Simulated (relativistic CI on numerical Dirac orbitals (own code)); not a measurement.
# Cn LVII (Cn⁵⁶⁺): levels and lines, part 2 of 2

Aim: the low levels of Cn⁵⁶⁺, their labels and the strongest lines; further runs change one setting each.

Calculated with an in-house relativistic CI code, version 2; Dirac-Coulomb-Breit CI, KLI orbitals optimised for each configuration. The steps go on from the part before.

**3. The first 3 configurations alone**

Settings of the run:

```ini
atom Cn  Z=112  charge=56  electrons=56
nucleus A=285  rms_radius_fm=6.0716
hamiltonian dirac-coulomb  breit=on  qed=on  c_scale=1
orbitals kli  potential=per-configuration
slater_scale 1
correlation none
mixing on
configurations
  [Kr] 4d10 4f10
  [Kr] 4d9 4f11
  [Kr] 4d8 4f12
end
```

Main fields:

```text
{
  "status": "converged",
  "levels [i, E_cm, J2, conf, term, w_term, w_jj]": [
    [0, 0, 16, "4d10 4f10", "5I", 0.4767, 0.9795],
    [1, 68324.972, 10, "4d10 4f10", "3G", 0.4694, 0.9839],
    [2, 77894.479, 4, "4d10 4f10", "3D", 0.2858, 0.9939],
    [3, 118043.23, 12, "4d10 4f10", "3H", 0.4765, 0.949],
    [4, 134645.26, 8, "4d10 4f10", "3F", 0.4845, 0.9605],
    [5, 142346.3, 8, "4d10 4f10", "3F", 0.3874, 0.9672],
    [6, 199717.83, 4, "4d10 4f10", "1D", 0.2819, 0.9377],
    [7, 302895.25, 14, "4d10 4f10", "5I", 0.7091, 0.9837],
    [8, 303861.92, 0, "4d10 4f10", "3P", 0.5504, 0.9075],
    [9, 337011.34, 16, "4d10 4f10", "5I", 0.4006, 0.9658],
    [10, 367489.77, 10, "4d10 4f10", "5F", 0.371, 0.9769],
    [11, 369972.2, 8, "4d10 4f10", "3G", 0.3851, 0.9891],
    [12, 375772.52, 12, "4d10 4f10", "5G", 0.3719, 0.962],
    [13, 380320.91, 18, "4d10 4f10", "3L", 0.786, 0.9989],
    [14, 383135.69, 6, "4d10 4f10", "5F", 0.3841, 0.9907],
    [15, 383826.97, 2, "4d10 4f10", "3D", 0.5353, 0.9958],
    "... 184 more rows left out ..."
  ],
  "n_levels_all": 950,
  "total_energy [Ha]": -45069.66167,
  "configurations [conf, odd, states, E_av_cm, breit_Ha, qed_Ha, corr_Ha]": [
    ["4d10 4f10", 0, 1001, 692943, 77.95, 56.71, "-"],
    ["4d9 4f11", 1, 3640, 5.09912e+06, 77.85, 56.71, "-"],
    ["4d8 4f12", 0, 4095, 9.54055e+06, 77.75, 56.7, "-"]
  ]
}
```

It took 0.7 s on 1 thread, shared host.

How the levels moved (cm⁻¹, from the main run's lowest level):

```tsv
level	main run	shift
4f10 [4f7/2^4] J=5	66733	+1592.3
4f10 [4f7/2^4] J=2	75917	+1977.5
4f10 [4f7/2^4] J=6	116834	+1209.5
4f10 [4f7/2^4] J=4	132580	+2064.9
4f10 [4f7/2^4] J=4 (ii)	139883	+2463.7
4f10 [4f7/2^4] J=2 (ii)	196972	+2746.0
4f10 [4f7/2^4] J=0	301470	+2392.1
4f10 [4f5/2^5 4f7/2^5] J=7	303065	-169.6
4f10 [4f5/2^5 4f7/2^5] J=8	337047	-35.9
4f10 [4f5/2^5 4f7/2^5] J=5	366843	+647.0
4f10 [4f5/2^5 4f7/2^5] J=4	368708	+1264.6
4f10 [4f5/2^5 4f7/2^5] J=6	375517	+255.3
```

**4. The first configuration alone**

Settings: those of step 3 with these lines changed.

```diff
@@ -9,4 +9,2 @@
   [Kr] 4d10 4f10
-  [Kr] 4d9 4f11
-  [Kr] 4d8 4f12
 end
```

Main fields:

```text
{
  "status": "converged",
  "levels [i, E_cm, J2, conf, term, w_term, w_jj]": [
    [0, 0, 16, "4f10", "5I", 0.4768, 0.98],
    [1, 71227.777, 10, "4f10", "3G", 0.4689, 0.9847],
    [2, 81961.442, 4, "4f10", "3D", 0.2859, 0.9948],
    [3, 122310.77, 12, "4f10", "3H", 0.4748, 0.9485],
    [4, 140008.47, 8, "4f10", "3F", 0.4909, 0.9602],
    [5, 147029.7, 8, "4f10", "3F", 0.3796, 0.9681],
    [6, 206748.04, 4, "4f10", "1D", 0.2812, 0.9365],
    [7, 302889.48, 14, "4f10", "5I", 0.7093, 0.984],
    [8, 314954.19, 0, "4f10", "3P", 0.551, 0.9043],
    [9, 336466.74, 16, "4f10", "5I", 0.4004, 0.9666],
    [10, 369716.96, 10, "4f10", "5F", 0.3739, 0.9771],
    [11, 372704.02, 8, "4f10", "3G", 0.3848, 0.9896],
    [12, 377772.14, 12, "4f10", "5G", 0.3731, 0.9613],
    [13, 378830.75, 18, "4f10", "3L", 0.785, 0.9992],
    [14, 386395.45, 6, "4f10", "5F", 0.386, 0.9912],
    [15, 387520.24, 2, "4f10", "3D", 0.5352, 0.9964],
    "... 91 more rows left out ..."
  ],
  "n_levels_all": 107,
  "total_energy [Ha]": -45069.645666,
  "configurations [conf, odd, states, E_av_cm, breit_Ha, qed_Ha, corr_Ha]": [
    ["4f10", 0, 1001, 689430, 77.95, 56.71, "-"]
  ]
}
```

It took 0.16 s on 1 thread, shared host.

How the levels moved (cm⁻¹, from the main run's lowest level):

```tsv
level	main run	shift
4f10 [4f7/2^4] J=5	66733	+4495.1
4f10 [4f7/2^4] J=2	75917	+6044.4
4f10 [4f7/2^4] J=6	116834	+5477.0
4f10 [4f7/2^4] J=4	132580	+7428.1
4f10 [4f7/2^4] J=4 (ii)	139883	+7147.1
4f10 [4f7/2^4] J=2 (ii)	196972	+9776.2
4f10 [4f7/2^4] J=0	301470	+13484.4
4f10 [4f5/2^5 4f7/2^5] J=7	303065	-175.3
4f10 [4f5/2^5 4f7/2^5] J=8	337047	-580.5
4f10 [4f5/2^5 4f7/2^5] J=5	366843	+2874.2
4f10 [4f5/2^5 4f7/2^5] J=4	368708	+3996.5
4f10 [4f5/2^5 4f7/2^5] J=6	375517	+2254.9
```

**5. What each setting moved**

What follows sums up all 2 parts.

| run | time | mean size of shift, levels followed (cm⁻¹) | lowest level | ionisation energy (eV) |
| --- | --- | --- | --- | --- |
| main run | 2.3 s | 0 | 4f10 [4f7/2^4] J=8 | 3412.1 |
| the first 3 configurations alone | 0.7 s | 1402 | 4f10 [4f7/2^4] J=8 | - |
| the first configuration alone | 0.16 s | 5311 | 4f10 [4f7/2^4] J=8 | - |

**6. What came out**

```
                                                                         quantity                                                 value
                                                                     lowest level                                    4f10 [4f7/2^4] J=8
                                                                 first excitation                        4f10 [4f7/2^4] J=5, 66733 cm⁻¹
                                                 lowest level of the other parity                             4d9 4f11 5L°10, 493.44 eV
                                                              levels in the model                                                  2989
fastest E1 line (by rate) to the lowest level among the lowest 200 of 2989 levels  2.299 nm, from 4d9 4f11 [4d5/2^5 4f7/2^5] J=7° (iii)
                                                                ionisation energy                                             3412.1 eV
```

In words: The lowest level is 4f10 [4f7/2^4] J=8, 48 % pure in LS and 98 % in jj coupling; over the low levels the means are 46 and 97 %, so jj coupling describes them better. Of the changes tried, the run «the first configuration alone» moves the low levels most, by 5311 cm⁻¹ on average. The first configuration was taken from a lighter ion with as many electrons. Lifetimes count radiative decay inside the model alone.
